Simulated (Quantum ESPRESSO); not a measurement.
# Hf3Cu2O (Immm) in Quantum ESPRESSO: reference runs

Aim: a first look at Hf3Cu2O with PBE, on the cell as given.

All numbers are computed with Quantum ESPRESSO 7.5; they aren't measurements. Logs are shortened: lines on timing, memory, paths and dates and some standing lists are left out, and cuts for length are marked.

## 1. The structure

It takes space group Immm (No. 71, orthorhombic). Conventional cell: a = 5.945 Å, b = 6.107 Å, c = 9.063 Å, α = 90.00°, β = 90.00°, γ = 90.00°. Hf (site symmetry mmm) has 2 Hf at 1.82 Å as nearest neighbours. Around Hf (site symmetry m2m) lie 2 Cu at 1.34 Å. Cu (site symmetry 2mm) has 1 Cu at 1.01 Å as nearest neighbours. O (site symmetry mmm) is surrounded by 2 Hf at 2.97 Å.

The cell was built by a generator and needn't be a form met in nature.

## 2. Single point, PBE

The input, pw.in:

```
&CONTROL
  calculation = 'scf'
  prefix = 'pwscf'
  outdir = './tmp'
  pseudo_dir = './pseudo'
  tprnfor = .true.
  tstress = .true.
  disk_io = 'nowf'
/
&SYSTEM
  ibrav = 0
  nat = 6
  ntyp = 3
  ecutwfc = 60
  ecutrho = 440
  nbnd = 43
  occupations = 'smearing'
  smearing = 'fd'
  degauss = 0.00367493
/
&ELECTRONS
  conv_thr = 1.2d-09
  electron_maxstep = 120
  mixing_beta = 0.5
/
ATOMIC_SPECIES
Hf   178.4900 Hf-sp.oncvpsp.upf
Cu    63.5460 Cu.paw.z_11.ld1.psl.v1.0.0-low.upf
O     15.9990 O.pbe-n-kjpaw_psl.0.1.UPF
CELL_PARAMETERS angstrom
  -2.9724819600    3.0532815000    4.5315632400
   2.9724819600   -3.0532815000    4.5315632400
   2.9724819600    3.0532815000   -4.5315632400
ATOMIC_POSITIONS crystal
Hf     0.0000000000    0.0000000000    0.0000000000
Hf     0.2973971700    0.0000000000    0.2973971700
Hf     0.7026028300    0.0000000000    0.7026028300
Cu     0.5000000000    0.9146699100    0.4146699100
Cu     0.5000000000    0.0853300900    0.5853300900
O      0.0000000000    0.5000000000    0.5000000000
K_POINTS automatic
6 6 6 0 0 0
```

Potentials or basis: SSSP 1.3 efficiency PBE.

Launch:

```sh
$ OMP_NUM_THREADS=1 pw.x -in pw.in > pw.out
```

pw.out:

```text
This program is part of the open-source Quantum ESPRESSO suite
     for quantum simulation of materials; please cite
         "P. Giannozzi et al., J. Phys.:Condens. Matter 21 395502 (2009);
         "P. Giannozzi et al., J. Phys.:Condens. Matter 29 465901 (2017);
         "P. Giannozzi et al., J. Chem. Phys. 152 154105 (2020);
     in publications or presentations arising from this work. More details at

     file Cu.paw.z_11.ld1.psl.v1.0.0-low.upf: wavefunction(s)  4S 3D renormalized
     file O.pbe-n-kjpaw_psl.0.1.UPF: wavefunction(s)  2P renormalized
     Message from routine setup:
     using ibrav=0 with symmetry is DISCOURAGED, use correct ibrav instead

     G-vector sticks info
     --------------------
     sticks:   dense  smooth     PW     G-vecs:    dense   smooth      PW
     Sum        4833    2629    809               173027    69661   11919

     Using Slab Decomposition

     bravais-lattice index     =            0
     lattice parameter (alat)  =      11.7548  a.u.
     unit-cell volume          =    1110.1731 (a.u.)^3
     number of atoms/cell      =            6
     number of atomic types    =            3
     number of electrons       =        64.00
     number of Kohn-Sham states=           43
     kinetic-energy cutoff     =      60.0000  Ry
     charge density cutoff     =     440.0000  Ry
     scf convergence threshold =      1.2E-09
     mixing beta               =       0.5000
     number of iterations used =            8  plain     mixing
     Exchange-correlation= SLA  PW   PBX  PBC
                           (   1   4   3   4   0   0   0)

     celldm(1)=  11.754832  celldm(2)=   0.000000  celldm(3)=   0.000000
     celldm(4)=   0.000000  celldm(5)=   0.000000  celldm(6)=   0.000000

     crystal axes: (cart. coord. in units of alat)
               a(1) = (  -0.477861   0.490851   0.728502 )
               a(2) = (   0.477861  -0.490851   0.728502 )
               a(3) = (   0.477861   0.490851  -0.728502 )

     reciprocal axes: (cart. coord. in units 2 pi/alat)
               b(1) = (  0.000000  1.018640  0.686340 )
               b(2) = (  1.046329 -0.000000  0.686340 )
               b(3) = (  1.046329  1.018640  0.000000 )

     PseudoPot. # 1 for Hf read from file:
     Hf-sp.oncvpsp.upf
     Pseudo is Norm-conserving + core correction, Zval = 12.0
     Generated using ONCVPSP code by D. R. Hamann
     Using radial grid of 1656 points,  8 beta functions with:
                l(1) =   0
                l(2) =   0
                l(3) =   1
                l(4) =   1
                l(5) =   2
                l(6) =   2
                l(7) =   3
                l(8) =   3

     PseudoPot. # 2 for Cu read from file:
     Cu.paw.z_11.ld1.psl.v1.0.0-low.upf
     Pseudo is Projector augmented-wave + core cor, Zval = 11.0
     Generated using &quot;atomic&quot; code by A. Dal Corso  v.6.3MaX
     Shape of augmentation charge: PSQ
     Using radial grid of 1199 points,  6 beta functions with:
                l(1) =   0
                l(2) =   0
                l(3) =   1
                l(4) =   1
                l(5) =   2
                l(6) =   2
     Q(r) pseudized with 0 coefficients

     PseudoPot. # 3 for O  read from file:
     O.pbe-n-kjpaw_psl.0.1.UPF
     Pseudo is Projector augmented-wave + core cor, Zval =  6.0
     Generated using "atomic" code by A. Dal Corso  v.5.0.99 svn rev. 10869
     Shape of augmentation charge: BESSEL
     Using radial grid of 1095 points,  4 beta functions with:
                l(1) =   0
                l(2) =   0
                l(3) =   1
                l(4) =   1
     Q(r) pseudized with 0 coefficients

     atomic species   valence    mass     pseudopotential
     Hf               12.00   178.49000     Hf( 1.00)
     Cu               11.00    63.54600     Cu( 1.00)
     O                 6.00    15.99900     O ( 1.00)

      8 Sym. Ops., with inversion, found

   Cartesian axes

     site n.     atom                  positions (alat units)
         1        Hf     tau(   1) = (   0.0000000   0.0000000   0.0000000  )
         2        Hf     tau(   2) = (  -0.0000000   0.2919551   0.0000000  )
         3        Hf     tau(   3) = (  -0.0000000   0.6897460  -0.0000000  )
         4        Cu     tau(   4) = (   0.3963092  -0.0000000   0.7285016  )
         5        Cu     tau(   5) = (   0.0815519   0.4908506  -0.0000000  )
         6        O      tau(   6) = (   0.4778611   0.0000000   0.0000000  )

     number of k points=    46  Fermi-Dirac smearing, width (Ry)=  0.0037
                       cart. coord. in units 2pi/alat
        k(    1) = (   0.0000000   0.0000000   0.0000000), wk =   0.0092593
        k(    2) = (   0.1743882   0.1697733   0.0000000), wk =   0.0370370
        k(    3) = (   0.3487764   0.3395467   0.0000000), wk =   0.0370370
        k(    4) = (  -0.5231646  -0.5093200   0.0000000), wk =   0.0185185
        k(    5) = (   0.1743882  -0.0000000   0.1143901), wk =   0.0370370
        k(    6) = (   0.3487764   0.1697733   0.1143901), wk =   0.0740741
[... 38 lines left out ...]
        k(   45) = (  -0.6975528  -0.0000000  -0.0000000), wk =   0.0185185
        k(   46) = (  -1.0463292  -1.0186400  -0.6863403), wk =   0.0092593

     Dense  grid:   173027 G-vectors     FFT dimensions: (  80,  80,  80)

     Smooth grid:    69661 G-vectors     FFT dimensions: (  60,  60,  60)

     Initial potential from superposition of free atoms

     starting charge      63.9940, renormalised to      64.0000
     Starting wfcs are   52 randomized atomic wfcs

     Self-consistent Calculation

     iteration #  1     ecut=    60.00 Ry     beta= 0.50
     Davidson diagonalization with overlap
     ethr =  1.00E-02,  avg # of iterations =  6.0

     total energy              =    -787.93582420 Ry
     estimated scf accuracy    <       3.20960547 Ry
[... 99 lines left out ...]
     iteration # 16     ecut=    60.00 Ry     beta= 0.50
     Davidson diagonalization with overlap
     ethr =  3.92E-12,  avg # of iterations =  2.0

     End of self-consistent calculation

          k = 0.0000 0.0000 0.0000 (  8731 PWs)   bands (ev):

   -61.4391 -59.4338 -56.6272 -35.5098 -32.2280 -31.6561 -31.6529 -29.1643
   -27.7079 -25.6940 -25.1265 -24.9651 -18.5768 -14.9639 -14.4619 -13.9028
   -11.3882 -11.2143  -9.7510  -9.1078  -4.9316  -4.0553  -2.7005   1.9910
     2.2569   2.3689   3.9467   4.2117   4.3184   4.5129   4.6504   4.9706
     5.5203   5.5590   5.6939   7.6517   8.2321   8.6157   8.7185   9.0281
    10.6267  11.0306  11.9941
[... 21 lines left out ...]
   -61.0251 -60.1584 -56.2546 -35.8996 -32.6287 -31.7134 -31.5807 -28.9643
   -28.1116 -25.2120 -24.6479 -22.9085 -18.6997 -18.0026 -14.8705 -13.9239
   -11.2169  -9.8871  -9.7298  -9.6814  -4.8606  -4.3871  -2.6905  -0.1695
     2.7184   2.9464   3.6809   4.1399   4.4968   4.7419   5.2682   6.0443
     6.2377   6.3154   6.9134   7.6165   8.0503   8.2654   9.3311  10.6920
    10.8056  11.1306  11.1931

          k = 0.1744-0.0000 0.1144 (  8729 PWs)   bands (ev):

   -61.4391 -59.4338 -56.6272 -35.5098 -32.2280 -31.6561 -31.6529 -29.1643
   -27.7079 -25.6940 -25.1266 -24.9651 -18.5768 -14.9638 -14.4618 -13.9028
   -11.3876 -11.2144  -9.7476  -9.1063  -4.9319  -4.0556  -2.7000   1.9662
     2.2678   2.3495   3.9527   4.1044   4.2513   4.6232   4.7329   5.0692
     5.4399   5.6186   5.6426   7.5266   8.1698   8.2293   8.9004   9.0004
    10.8986  10.9431  11.4024
[... 30 lines left out ...]
   -61.1687 -59.9454 -56.3396 -35.8016 -32.5495 -31.6996 -31.5994 -29.0155
   -28.0194 -25.1488 -24.7586 -23.7798 -18.6716 -16.9603 -14.8617 -14.0585
   -11.2162 -10.1201  -9.7463  -9.5390  -4.8813  -4.3116  -2.6918   0.2442
     2.2773   3.5229   3.7229   4.1964   4.5942   4.9343   5.0229   5.7752
     5.9271   6.1249   6.3767   6.5997   8.4968   8.6653   9.7228  10.0328
    10.5089  10.8451  11.4609

          k = 0.0000-0.1698 0.1144 (  8732 PWs)   bands (ev):

   -61.3634 -59.5965 -56.5248 -35.6063 -32.3525 -31.6710 -31.6355 -29.1154
   -27.8190 -25.1114 -25.0255 -24.9965 -18.6103 -15.2460 -14.7124 -14.3272
   -11.2149 -10.7885  -9.7507  -9.2540  -4.9164  -4.1491  -2.6970   1.3216
     2.0848   2.8001   4.2290   4.2940   4.4592   4.6935   4.7703   5.0842
     5.3638   5.6887   6.2608   7.4104   7.4735   8.5721   9.2637   9.7268
    10.4672  11.0679  11.4368

          k = 0.3488-0.0000 0.2288 (  8703 PWs)   bands (ev):

   -61.4391 -59.4338 -56.6272 -35.5098 -32.2279 -31.6561 -31.6529 -29.1644
   -27.7079 -25.6939 -25.1268 -24.9651 -18.5768 -14.9636 -14.4617 -13.9028
   -11.3863 -11.2146  -9.7408  -9.1034  -4.9324  -4.0562  -2.6990   1.9089
     2.2817   2.3125   3.9667   3.9996   4.2756   4.7450   4.9146   5.1379
     5.2152   5.5338   5.7852   7.2771   7.5677   8.0871   8.9442   9.3521
    10.6396  11.1806  11.1842
[... 30 lines left out ...]
   -61.1687 -59.9454 -56.3396 -35.8016 -32.5495 -31.6996 -31.5994 -29.0155
   -28.0193 -25.1488 -24.7585 -23.7798 -18.6716 -16.9603 -14.8618 -14.0585
   -11.2162 -10.1202  -9.7500  -9.5401  -4.8811  -4.3107  -2.6899   0.2447
     2.3268   3.5580   3.7709   4.2200   4.8186   4.8643   4.9482   5.6876
     5.7560   6.1513   6.3134   6.5979   8.3887   8.6097   9.6478  10.1364
    10.4886  10.9593  11.3660

          k = 0.1744-0.1698 0.2288 (  8728 PWs)   bands (ev):

   -61.3634 -59.5965 -56.5248 -35.6063 -32.3525 -31.6709 -31.6355 -29.1155
   -27.8190 -25.1114 -25.0255 -24.9966 -18.6103 -15.2459 -14.7124 -14.3271
   -11.2151 -10.7876  -9.7472  -9.2529  -4.9166  -4.1495  -2.6957   1.3267
     2.1124   2.7822   4.0455   4.2542   4.4276   4.8477   4.8679   5.0593
     5.4786   5.5912   6.3138   7.3002   7.4210   8.0538   9.3757   9.6669
    10.7122  10.8901  11.2330
[... 192 lines left out ...]
   -61.3634 -59.5965 -56.5248 -35.6063 -32.3525 -31.6709 -31.6355 -29.1155
   -27.8191 -25.1114 -25.0255 -24.9969 -18.6103 -15.2458 -14.7122 -14.3270
   -11.2152 -10.7861  -9.7370  -9.2485  -4.9173  -4.1512  -2.6965   1.3340
     1.9907   2.7342   4.1030   4.1337   4.2679   4.8211   4.9186   5.3251
     5.4385   5.6473   6.6183   7.2192   7.3076   7.5869   9.5270   9.6000
     9.9524  11.2151  11.4430

          k =-0.3488 0.0000 0.0000 (  8718 PWs)   bands (ev):

   -61.4391 -59.4338 -56.6272 -35.5098 -32.2279 -31.6561 -31.6529 -29.1644
   -27.7079 -25.6939 -25.1268 -24.9651 -18.5768 -14.9637 -14.4617 -13.9028
   -11.3866 -11.2145  -9.7408  -9.1031  -4.9324  -4.0563  -2.7006   1.8716
     2.2688   2.3113   3.9614   4.0863   4.1449   4.6916   4.9258   5.2095
     5.2303   5.5909   5.8183   7.3049   7.9082   8.0747   8.9766   9.2478
    10.4720  11.2439  11.2652
[... 57 lines left out ...]
   -61.4390 -59.4338 -56.6272 -35.5098 -32.2279 -31.6560 -31.6530 -29.1646
   -27.7078 -25.6939 -25.1265 -24.9650 -18.5769 -14.9635 -14.4614 -13.9029
   -11.3861 -11.2149  -9.7502  -9.1099  -4.9315  -4.0541  -2.6875   2.2724
     2.3796   2.4457   3.9980   4.1410   4.4645   4.6552   4.6615   4.8064
     5.1558   5.4442   5.4696   6.7278   7.4963   7.9081   8.6716   8.8454
    10.4645  10.6986  12.2367

     the Fermi energy is     5.4769 ev

!    total energy              =    -788.89007824 Ry
     estimated scf accuracy    <          1.5E-10 Ry
     smearing contrib. (-TS)   =      -0.00397146 Ry
     internal energy E=F+TS    =    -788.88610677 Ry

     The total energy is F=E-TS. E is the sum of the following terms:
     one-electron contribution =    -777.20915376 Ry
     hartree contribution      =     412.91459295 Ry
     xc contribution           =    -190.69209472 Ry
     ewald contribution        =     -43.95366324 Ry
     one-center paw contrib.   =    -189.94578800 Ry

     convergence has been achieved in  16 iterations

     Forces acting on atoms (cartesian axes, Ry/au):

     atom    1 type  1   force =    -0.00000000   -0.00000000    0.00000000
     atom    2 type  1   force =     0.00000000   -8.65850009   -0.00000000
     atom    3 type  1   force =    -0.00000000    8.65850009    0.00000000
     atom    4 type  2   force =   -17.53235048    0.00000000    0.00000000
     atom    5 type  2   force =    17.53235048   -0.00000000   -0.00000000
     atom    6 type  3   force =    -0.00000000   -0.00000000   -0.00000000

     Total force =    27.653316     Total SCF correction =     0.000015

     Computing stress (Cartesian axis) and pressure

          total   stress  (Ry/bohr**3)                   (kbar)     P=     3793.86
   0.02938219   0.00000000   0.00000000         4322.27        0.00        0.00
   0.00000000   0.04817435  -0.00000000            0.00     7086.69       -0.00
   0.00000000   0.00000000  -0.00018613            0.00        0.00      -27.38

=------------------------------------------------------------------------------=
   JOB DONE.
=------------------------------------------------------------------------------=
```

Run time: 3.9 min. Hardware: 1 thread of AMD EPYC 9R45 (Zen 5), shared host; peak memory 0.98 GiB.

Results:

* Free energy: -10733.3963 eV
* Pressure: 379.4 GPa
* Largest force: 450.775 eV/Å
* Band gap on the k mesh: none (metal or under the smearing width)

Forces in eV/Å, atoms in the order of the input:
```
Hf     0.000    0.000    0.000
Hf     0.000 -222.619    0.000
Hf     0.000  222.619    0.000
Cu  -450.775    0.000    0.000
Cu   450.775    0.000    0.000
O      0.000    0.000    0.000
```

Stress tensor (GPa, compression positive):
```
432.23   0.00   0.00
  0.00 708.67   0.00
  0.00   0.00  -2.74
```

Levels at points of the mesh, in eV from the Fermi level:
```tsv
k point	band 28	band 29	band 30	band 31	band 32	band 33	band 34	band 35	band 36	band 37
(0.00, 0.00, 0.00)	-1.27	-1.16	-0.96	-0.83	-0.51	0.04	0.08	0.22	2.17	2.76
(0.00, 0.00, -0.50)	-1.34	-0.98	-0.74	-0.21	0.57	0.76	0.84	1.44	2.14	2.57
(0.00, -0.50, 0.00)	-1.50	-1.03	-0.65	-0.64	-0.46	-0.19	0.00	0.38	1.67	1.79
(0.00, -0.50, -0.50)	-1.37	-0.66	-0.23	-0.18	-0.12	0.29	0.52	0.90	2.23	3.05
(-0.50, -0.50, -0.50)	-1.34	-1.01	-0.82	-0.82	-0.67	-0.32	-0.03	-0.01	1.25	2.02
```

Caveat: the pressure on the cell as given is tens of GPa; the run has no spin polarisation; semilocal functionals often make such compounds metallic where correlation or magnetic order opens a gap, which also shifts bond lengths; forces of over 1 eV/Å show positions far from the minimum, so gaps and moduli don't describe the material at rest.
